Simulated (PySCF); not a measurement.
# C4H9NO2: NMR shifts at several levels of theory, part 2 of 2

PySCF 2.14.0. Atoms count from 0. The steps go on from the part before.

## 8. Nuclear shieldings: PBE0/6-311+G(2d,p)

The job: settings as JSON, then the geometry in Å.

```
{"job": {"kind": "nmr", "xc": "PBE0", "basis": "6-311+G(2d,p)", "pop": true}, "charge": 0, "multiplicity": 1}
C     -1.693202     0.509196     0.649225
C     -0.895562    -0.767712     0.430769
C      0.045140    -0.734275    -0.770487
C      1.056816     0.397950    -0.747387
N      1.877377     0.335303     0.501570
O      1.820907     1.276812     1.258351
O      2.529354    -0.668517     0.672389
H     -2.255007     0.794404    -0.255494
H     -1.042184     1.352773     0.926295
H     -2.420451     0.383728     1.464952
H     -0.310851    -0.999297     1.338379
H     -1.581030    -1.620876     0.299278
H      0.592975    -1.686385    -0.842778
H     -0.532946    -0.626458    -1.704221
H      0.596163     1.392137    -0.757471
H      1.770254     0.310498    -1.578714
```

With the program's defaults for keys left out, this is: GIAO PBE0/6-311+G(2d,p) NMR shielding, non-relativistic, gas phase.

Standard output:

```text
coarse grid: 13160 points
cycle   1  E = -362.4123364237  dE =  1.131e+00  |g| = 1.155e+00  |ddm| = 3.254e+00
cycle   2  E = -361.9169230059  dE =  4.954e-01  |g| = 2.125e+00  |ddm| = 2.113e+00
cycle   3  E = -362.6519338284  dE = -7.350e-01  |g| = 1.158e-01  |ddm| = 1.317e+00
cycle   4  E = -362.6536334509  dE = -1.700e-03  |g| = 8.140e-02  |ddm| = 1.726e-01
cycle   5  E = -362.6550694960  dE = -1.436e-03  |g| = 2.207e-02  |ddm| = 7.599e-02
cycle   6  E = -362.6551338445  dE = -6.435e-05  |g| = 1.235e-02  |ddm| = 2.179e-02
cycle   7  E = -362.6551620523  dE = -2.821e-05  |g| = 1.712e-03  |ddm| = 9.095e-03
cycle   8  E = -362.6551626194  dE = -5.671e-07  |g| = 4.333e-04  |ddm| = 1.922e-03
final grid: 126592 points
cycle   9  E = -362.6593334029  dE = -7.313e-05  |g| = 1.346e-02  |ddm| = 1.088e-01
cycle  10  E = -362.6592789520  dE =  5.445e-05  |g| = 2.210e-02  |ddm| = 2.446e-02
cycle  11  E = -362.6593657787  dE = -8.683e-05  |g| = 2.222e-03  |ddm| = 1.498e-02
cycle  12  E = -362.6593666966  dE = -9.179e-07  |g| = 4.954e-04  |ddm| = 1.946e-03
cycle  13  E = -362.6593667325  dE = -3.595e-08  |g| = 3.232e-04  |ddm| = 6.641e-04
cycle  14  E = -362.6593667501  dE = -1.752e-08  |g| = 1.151e-04  |ddm| = 2.808e-04
cycle  15  E = -362.6593667526  dE = -2.524e-09  |g| = 1.420e-05  |ddm| = 1.062e-04
cycle  16  E = -362.6593667526  dE = -3.763e-11  |g| = 4.593e-06  |ddm| = 2.100e-05
converged SCF energy = -362.6593667526

GIAO shielding tensors (ppm)
atom      isotropic    diamagn.    paramagn.     s11        s22        s33       span
  0 C      175.085     246.429     -71.344    162.361    174.614    188.279     25.918
  1 C      166.772     239.648     -72.876    157.530    167.478    175.309     17.779
  2 C      155.794     238.829     -83.035    149.795    154.085    163.503     13.708
  3 C      113.133     248.620    -135.487     76.127     90.169    173.102     96.976
  4 N     -145.260     314.338    -459.598   -271.301   -225.292     60.813    332.113
  5 O     -336.500     395.718    -732.217   -714.938   -415.866    121.305    836.243
  6 O     -299.211     393.819    -693.029   -656.769   -415.949    175.086    831.855
  7 H       31.000      30.779       0.222     27.304     28.671     37.026      9.722
  8 H       30.182      31.183      -1.002     25.236     29.655     35.654     10.418
  9 H       30.437      29.614       0.823     26.213     27.755     37.345     11.131
 10 H       30.219      30.211       0.007     26.185     29.419     35.052      8.867
 11 H       30.057      29.180       0.877     24.619     29.037     36.517     11.898
 12 H       29.020      29.274      -0.255     24.738     27.115     35.206     10.468
 13 H       30.110      29.773       0.337     26.281     28.533     35.515      9.234
 14 H       27.049      32.193      -5.143     25.745     26.346     29.057      3.311
 15 H       27.358      29.463      -2.105     25.020     26.388     30.665      5.645
```

It took 34 s on 1 thread of Intel Xeon 6975P-C, shared host; peak memory 1.1 GiB.

Key values: δ C3 73.3, C2 30.6, C1 19.7, C0 11.4, H14 4.31, H12 1.95 ppm (means over like atoms).

## 9. Comparing the runs: NMR shifts

Shifts (ppm) of some atoms, chosen among heavy atoms and hydrogens apart, means over like atoms, with basis size and wall time:

| run | C3 | C1 | C0 | H14 | H10 | N4 | O5 | functions | time |
| --- | --- | --- | --- | --- | --- | --- | --- | --- | --- |
| PBE/pcSseg-1 | 75.2 | 21.5 | 12.4 | 4.23 | 1.44 | 391.0 | 659.2 | 164 | 23 s |
| CAM-B3LYP/pcSseg-1 | 76.2 | 19.5 | 12.1 | 4.15 | 1.33 | 432.9 | 685.9 | 164 | 25 s |
| PBE0/STO-3G | 57.4 | 24.3 | 18.3 | 3.74 | 0.69 | 193.6 | 601.2 | 44 | 3.7 s |
| PBE0/6-31G | 73.6 | 18.3 | 12.2 | 4.54 | 1.51 | 391.2 | 664.1 | 81 | 7.4 s |
| PBE0/6-31G* | 69.5 | 18.1 | 11.7 | 4.09 | 1.49 | 371.1 | 597.0 | 116 | 9.6 s |
| PBE0/6-311+G(2d,p) | 73.3 | 19.7 | 11.4 | 4.31 | 1.37 | 407.1 | 644.4 | 243 | 34 s |
| measured | – | – | – | 4.47 | 1.50 | – | – | – | – |

Measured: solution, not stated per compound (mostly CDCl3 or CCl4); Pretsch, Buehlmann, Badertscher, Structure Determination of Organic Compounds, 4th ed. (2009).

## 10. What came out

This closing draws on all 2 parts.

| quantity | value |
| --- | --- |
| point group | C1 |
| rotational constants (main isotopes) | 4.23, 1.85, 1.61 GHz |
| 13C shifts against TMS (PBE/pcSseg-1) | 75.2, 33.2, 21.5, 12.4 ppm |
| 1H shifts against TMS (PBE/pcSseg-1, means over atoms taken as alike) | 4.23, 1.93, 1.44, 1.04 ppm |
| 15N shifts against NH3 (PBE/pcSseg-1) | 391.0 ppm |
| 17O shifts against H2O (PBE/pcSseg-1, means over atoms taken as alike) | 659.2 ppm |
| measured, and computed on the same scale | H14 δ 4.47, 4.23; H12 δ 2.07, 1.93; H10 δ 1.50, 1.44; H7 δ 1.07, 1.04 ppm |
| range of the shift of N4 | 193.6 to 432.9 ppm |
| property runs in this session | 6, of which 0 failed and 1 gave unsound results |

Single values in the summary come from the first run of each kind that ended normally (PBE/pcSseg-1), which need not be the best level. Relaxing lowered the energy by 0.043 eV in 6 steps; the close pair that moved most is C3–N4, from 1.474 to 1.496 Å. C3 (sp3 CH2 bonded to N) lies farthest downfield among carbon, at 75.2 ppm; deshielded by the electronegative neighbour. H14, H15 (mean) (hydrogen on an sp3 CH2 bonded to N) lies farthest downfield among hydrogen, at 4.23 ppm; its carbon carries N, hence the downfield position. At PBE/pcSseg-1: The widest tensor belongs to O5, O6: span 840 ppm, with a paramagnetic part of -724 ppm. Against the measured 1H shifts the unscaled results are off by 0.12 ppm on average (signed mean -0.12, 4 signals). Vibration, temperature and solvent are missing from the calculation, and it holds one conformer, so part of the miss against the measured shifts is not the functional's. Across the 6 runs the shift of N4 moves most, between 193.6 (PBE0/STO-3G) and 432.9 ppm (CAM-B3LYP/pcSseg-1). A minimal basis is unusable for shieldings, so that end is no result. One molecule ranks no method: errors cancel, and vibration and temperature are missing from all runs.
